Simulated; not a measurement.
CH3BO2, SMILES O=CBO: vertical energies of changing the electron count, run with the program's Python interface.

`ch3bo2_ip.py`
```python
"""Vertical ionisation energy and electron affinity of CH3BO2."""

import dft

BASIS_SET = "def2-SVPD"
FUNCTIONAL = "R2SCAN0"


def energy(molecule, charge=0, unpaired=0):
    calc = molecule.calculation().basis(gaussian=BASIS_SET).functional(FUNCTIONAL)
    if charge:
        calc = calc.charge(charge)
    if unpaired:
        calc = calc.spin("collinear", total=unpaired)
    report = calc.run(threads=1, pin="off").report
    if report["published_state_doubts"]:
        print("  doubts:", report["published_state_doubts"])
    return report["free_energy_ev"]


def main() -> None:
    geometry_ang = [
        ("O", (-0.126, -2.0169, 0.7196)),
        ("C", (-0.0925, -1.0747, -0.1115)),
        ("B", (0.2111, 0.3829, 0.3418)),
        ("O", (0.4272, 1.4681, -0.6292)),
        ("H", (-0.2422, -1.2888, -1.1809)),
        ("H", (0.4185, 0.6272, 1.5004)),
        ("H", (-0.5348, 1.8342, -0.6859)),
    ]
    ch3bo2 = dft.Crystal.molecule()
    for symbol, xyz in geometry_ang:
        ch3bo2 = ch3bo2.atom(symbol, xyz)

    # total-energy differences at one geometry
    parent = energy(ch3bo2, 0, 0)
    cation = energy(ch3bo2, 1, 1)
    print(f"E(N)   = {parent:.5f} eV")
    print(f"E(N-1) = {cation:.5f} eV  (1 unpaired)")
    print(f"vertical ionisation energy {cation - parent:.3f} eV")
    anion = energy(ch3bo2, -1, 1)
    print(f"E(N+1) = {anion:.5f} eV  (1 unpaired)")
    print(f"vertical electron affinity {parent - anion:.3f} eV" + ("" if anion < parent else " (unbound in this basis)"))
    print(f"fundamental gap IP - EA = {cation + anion - 2 * parent:.3f} eV")


if __name__ == "__main__":
    main()
```

What does it cost to change the electron count at this fixed geometry?

At this unrelaxed geometry removing an electron costs 10.20 eV and adding one releases 1.37 eV.

The output:

```console
$ python ch3bo2_ip.py
E(N)   = -5847.22839 eV
E(N-1) = -5837.02742 eV  (1 unpaired)
vertical ionisation energy 10.201 eV
E(N+1) = -5848.60201 eV  (1 unpaired)
vertical electron affinity 1.374 eV
fundamental gap IP - EA = 8.827 eV
```

Caveats:
- Total energies depend on the basis set; only differences at equal settings carry meaning.
- The geometry is a force-field or estimated start, not a minimum of this method, and the basis set is short of its limit. All parts are taken at fixed geometry, without zero-point energy. At an unrelaxed start these energies can be a whole eV from those at the minimum, and a small affinity can change sign.
- The whole script took 41 s on 1 thread of Arm Neoverse N1 (shared host), peak memory 0.31 GiB.

(Lines on the test bed's own set-up are left out of the output.)
